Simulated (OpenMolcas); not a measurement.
**C8H9F5O2 (SMILES C=C(C)CCOC(=O)C(F)(F)C(F)(F)F): levels of theory compared**

We compute a comparison of 3 runs (HF/STO-3G, HF/3-21G, HF/MIDI) of C8H9F5O2. 

The calculation is run with OpenMolcas 26.06.

2 further runs of the same task are left out: 2 set aside as unsound or not needed.

### Step 1. The molecule

The species is C8H9F5O2 (24 atoms), meant as a singlet with charge 0. SMILES: `C=C(C)CCOC(=O)C(F)(F)C(F)(F)F`. Geometry: relaxed at GFN2-xTB. This is one conformer, not always the lowest.

Some bond lengths: C1–C2 1.323 Å, C2–C3 1.500 Å, C2–C4 1.506 Å, C4–C5 1.519 Å, C5–O6 1.441 Å, O6–C7 1.308 Å, C7–O8 1.193 Å, C7–C9 1.562 Å, C9–F10 1.345 Å, C9–F11 1.350 Å, C9–C12 1.551 Å, C12–F13 1.327 Å, C12–F14 1.335 Å, C12–F15 1.331 Å, C1–H16 1.076 Å, C1–H17 1.075 Å. Some angles: C1–C2–C3 122.0°, C1–C2–C4 124.6°, C3–C2–C4 113.3°, C2–C4–C5 114.9°, C4–C5–O6 107.3°, C5–O6–C7 116.8°, O6–C7–O8 128.3°, O6–C7–C9 109.1°, O8–C7–C9 122.5°, C7–C9–F10 110.8°.

### Step 2. Energy and forces at HF/STO-3G (run 1)

struct.xyz reads:

```xyz
24

C     -3.036150    -1.309680     0.245600
C     -2.695990    -0.044430     0.065070
C     -3.713040     1.057310     0.042630
C     -1.284610     0.442300    -0.136110
C     -0.227240    -0.648540    -0.144180
O      1.046550    -0.008370    -0.356460
C      2.091010    -0.789100    -0.452520
O      2.133990    -1.979190    -0.381710
C      3.369750     0.087810    -0.643810
F      4.341710    -0.612730    -1.255690
F      3.114250     1.168420    -1.411590
C      3.888340     0.571670     0.736000
F      4.954750     1.354440     0.627810
F      2.939740     1.261890     1.373220
F      4.213940    -0.463820     1.506750
H     -4.066110    -1.590610     0.383780
H     -2.325630    -2.115950     0.264640
H     -3.688070     1.576390    -0.914550
H     -3.496710     1.788490     0.820190
H     -4.713600     0.666200     0.200420
H     -1.038410     1.156420     0.654420
H     -1.228360     0.985410    -1.083380
H     -0.391980    -1.370300    -0.949470
H     -0.188140    -1.184020     0.808930
```

calc.input reads:

```
&gateway
  baslib
  $CurrDir
  coord
  struct.xyz
  basis
  STO-3G
  group
  NoSym

&seward

&scf
  thresholds
  1e-10 1e-07 1e-07 1e-05
  prorbitals
  1 1

&alaska
```

The basis set STO-3G is read from a file made from the Basis Set Exchange's data (not shown).

Launch:

```
$ export MOLCAS_MEM=2480
$ pymolcas calc.input > calc.log
```

The program printed:

```text
--- Start Module: gateway ---
[...]
--- Stop Module: gateway /rc=_RC_ALL_IS_WELL_ ---
[...]
      Basis functions           84
[...]
--- Start Module: scf ---
[...]
       Convergence after  15 Iterations
[...]
::    Total SCF energy                               -942.3300035647
[...]
      Total spin, S                                     0.0000000000
[...]
      Total electronic charge=  118.000000
      Total            charge=   -0.000000
[...]
      Dipole Moment (debye):
      Origin of the operator (angstrom)=    1.6460    0.0516    0.0039
                   X= -2.3945E+00               Y=  6.0780E-01               Z=  3.9241E-02           Total=  2.4707E+00
      Quadrupole Moment (debye*angstrom):
[...]
 *              Molecular gradients               *
 **************************************************
  Irreducible representation: a
 ------------------------------------------------------------------------------------------
                              X                       Y                       Z
 ------------------------------------------------------------------------------------------
  C1               -4.33954703311468E-03   -2.10315091792221E-02    2.91918116944978E-03
  C2                8.01260825303984E-03    3.75276334857748E-02   -5.13826696022418E-03
  C3                1.49219034394221E-02   -1.38893452600999E-02    7.29476551967201E-05
  C4               -6.71995108885337E-03   -1.77862428677633E-02    2.48087058086705E-03
  C5               -2.17585565163239E-02    1.40202706413524E-02    1.30164701350501E-03
  O6                6.57870050650313E-02   -5.83599245559014E-02   -4.39678865269855E-03
  C7               -5.28513624316291E-02    7.08477812925301E-03    4.83402089929008E-03
  O8                3.31162477922614E-03    5.62843886559854E-02   -2.65300680782898E-03
[...]
```

It took 8.7 s on 1 thread of Arm Neoverse V1, shared host; peak memory 0.58 GiB.

### Step 3. Energy and gradient at HF/3-21G (RICD fitting) (run 2)

mol.xyz reads:

```xyz
24

C     -3.036150    -1.309680     0.245600
C     -2.695990    -0.044430     0.065070
C     -3.713040     1.057310     0.042630
C     -1.284610     0.442300    -0.136110
C     -0.227240    -0.648540    -0.144180
O      1.046550    -0.008370    -0.356460
C      2.091010    -0.789100    -0.452520
O      2.133990    -1.979190    -0.381710
C      3.369750     0.087810    -0.643810
F      4.341710    -0.612730    -1.255690
F      3.114250     1.168420    -1.411590
C      3.888340     0.571670     0.736000
F      4.954750     1.354440     0.627810
F      2.939740     1.261890     1.373220
F      4.213940    -0.463820     1.506750
H     -4.066110    -1.590610     0.383780
H     -2.325630    -2.115950     0.264640
H     -3.688070     1.576390    -0.914550
H     -3.496710     1.788490     0.820190
H     -4.713600     0.666200     0.200420
H     -1.038410     1.156420     0.654420
H     -1.228360     0.985410    -1.083380
H     -0.391980    -1.370300    -0.949470
H     -0.188140    -1.184020     0.808930
```

job.input reads:

```
&gateway
baslib
$CurrDir
coord
mol.xyz
basis
3-21G
group
NoSym
ricd
&seward
&scf
thresholds
1e-10 1e-07 1e-07 1e-05
prorbitals
0
&alaska
```

The basis set 3-21G is read from a file made from the Basis Set Exchange's data (not shown).

Launch:

```
$ export MOLCAS_MEM=2480
$ pymolcas job.input > job.log
```

The program printed:

```text
--- Start Module: gateway ---
[...]
--- Stop Module: gateway /rc=_RC_ALL_IS_WELL_ ---
[...]
      Basis functions          153
[...]
--- Start Module: scf ---
[...]
       Convergence after  16 Iterations
[...]
::    Total SCF energy                               -949.8591934495
[...]
      Total spin, S                                     0.0000000000
[...]
      Total electronic charge=  118.000000
      Total            charge=   -0.000000
[...]
      Dipole Moment (debye):
      Origin of the operator (angstrom)=    1.6460    0.0516    0.0039
                   X= -3.7606E+00               Y=  7.1096E-01               Z=  9.7497E-02           Total=  3.8285E+00
      Quadrupole Moment (debye*angstrom):
[...]
 *              Molecular gradients               *
 **************************************************
  Irreducible representation: a
 ------------------------------------------------------------------------------------------
                              X                       Y                       Z
 ------------------------------------------------------------------------------------------
  C1                4.14779384213304E-04   -3.43405946079400E-03    4.31747301462115E-04
  C2               -3.94701051304569E-04    1.41372651769487E-02   -1.56878202513910E-03
  C3                7.68700757902074E-03   -5.99168738615408E-03   -1.23166126268684E-04
  C4               -8.37113249773758E-03   -9.37183441502043E-03    1.76059561022168E-03
  C5                2.18517303478212E-02    1.90201088843480E-02   -4.50987446669782E-03
  O6                8.59787895349129E-04   -8.89170220183289E-03    1.73855233458919E-04
  C7               -4.57764245591356E-02   -1.24485105596897E-02    6.15358779579234E-03
  O8                4.29834698907405E-03    3.60882998616319E-03   -4.63456465118028E-04
[...]
```

It took 22 s on 1 thread of Arm Neoverse V1, shared host.

### Step 4. The energy at HF/MIDI (Cholesky decomposition) (run 3)

test.inp reads:

```
&GATEWAY
 BasLib = $CurrDir
 Coord
 24
 angstrom
 C       -3.036150      -1.309680       0.245600
 C       -2.695990      -0.044430       0.065070
 C       -3.713040       1.057310       0.042630
 C       -1.284610       0.442300      -0.136110
 C       -0.227240      -0.648540      -0.144180
 O        1.046550      -0.008370      -0.356460
 C        2.091010      -0.789100      -0.452520
 O        2.133990      -1.979190      -0.381710
 C        3.369750       0.087810      -0.643810
 F        4.341710      -0.612730      -1.255690
 F        3.114250       1.168420      -1.411590
 C        3.888340       0.571670       0.736000
 F        4.954750       1.354440       0.627810
 F        2.939740       1.261890       1.373220
 F        4.213940      -0.463820       1.506750
 H       -4.066110      -1.590610       0.383780
 H       -2.325630      -2.115950       0.264640
 H       -3.688070       1.576390      -0.914550
 H       -3.496710       1.788490       0.820190
 H       -4.713600       0.666200       0.200420
 H       -1.038410       1.156420       0.654420
 H       -1.228360       0.985410      -1.083380
 H       -0.391980      -1.370300      -0.949470
 H       -0.188140      -1.184020       0.808930
 Basis = MIDI
 Group = NoSym

&SEWARD
 Low

&SCF
 Thresholds = 1e-07 0.0001 0.0001 0.001
 PrOrbitals = 1 1
```

The basis set MIDI is read from a file made from the Basis Set Exchange's data (not shown).

Launch:

```
$ export MOLCAS_MEM=2480
$ pymolcas test.inp > test.log
```

The program printed:

```text
--- Start Module: gateway ---
[...]
--- Stop Module: gateway /rc=_RC_ALL_IS_WELL_ ---
--- Start Module: seward ---
[...]
      Basis functions          153
--- Stop Module: seward /rc=_RC_ALL_IS_WELL_ ---
[...]
--- Start Module: scf ---
[...]
       Convergence after  11 Iterations
[...]
::    Total SCF energy                               -949.4719942317
[...]
      Total spin, S                                     0.0000000000
[...]
      Total electronic charge=  118.000000
      Total            charge=   -0.000000
[...]
      Dipole Moment (debye):
      Origin of the operator (angstrom)=    1.6460    0.0516    0.0039
                   X= -3.7217E+00               Y=  7.2945E-01               Z=  1.4715E-01           Total=  3.7954E+00
      Quadrupole Moment (debye*angstrom):
[...]
--- Stop Module: scf /rc=_RC_ALL_IS_WELL_ ---
[...]
```

Run time: 26 s. Hardware: 1 thread of Arm Neoverse V1, shared host.

### Step 5. All runs side by side

| run | level | integral approximation | task | energy (Eh) | dipole moment (D) | HOMO energy (eV) | LUMO energy (eV) | wall time |
| --- | --- | --- | --- | --- | --- | --- | --- | --- |
| 1 | HF/STO-3G | none | gradient | -942.330004 | 2.47 | -8.53 | 7.67 | 8.7 s |
| 2 | HF/3-21G (RICD fitting) | RICD | gradient | -949.859193 | 3.83 | -10.03 | 3.52 | 22 s |
| 3 | HF/MIDI (Cholesky decomposition) | CD low | energy | -949.471994 | 3.80 | -10.03 | 3.42 | 26 s |

### Step 6. Results

```
            quantity          value
 run 3: total energy  -949.47199 Eh
run 3: dipole moment         3.80 D
  run 3: HOMO energy      -10.03 eV
  run 3: LUMO energy        3.42 eV
run 3: HOMO–LUMO gap       13.45 eV
```

What this shows: The dipole moment (its size) runs from 2.47 D (HF/STO-3G) to 3.83 D (HF/3-21G). The HOMO–LUMO gap runs from 13.45 eV (HF/MIDI) to 16.20 eV (HF/STO-3G). In run 1 the basis is minimal, so the values are rough. All runs together took 56 s, the longest 26 s.
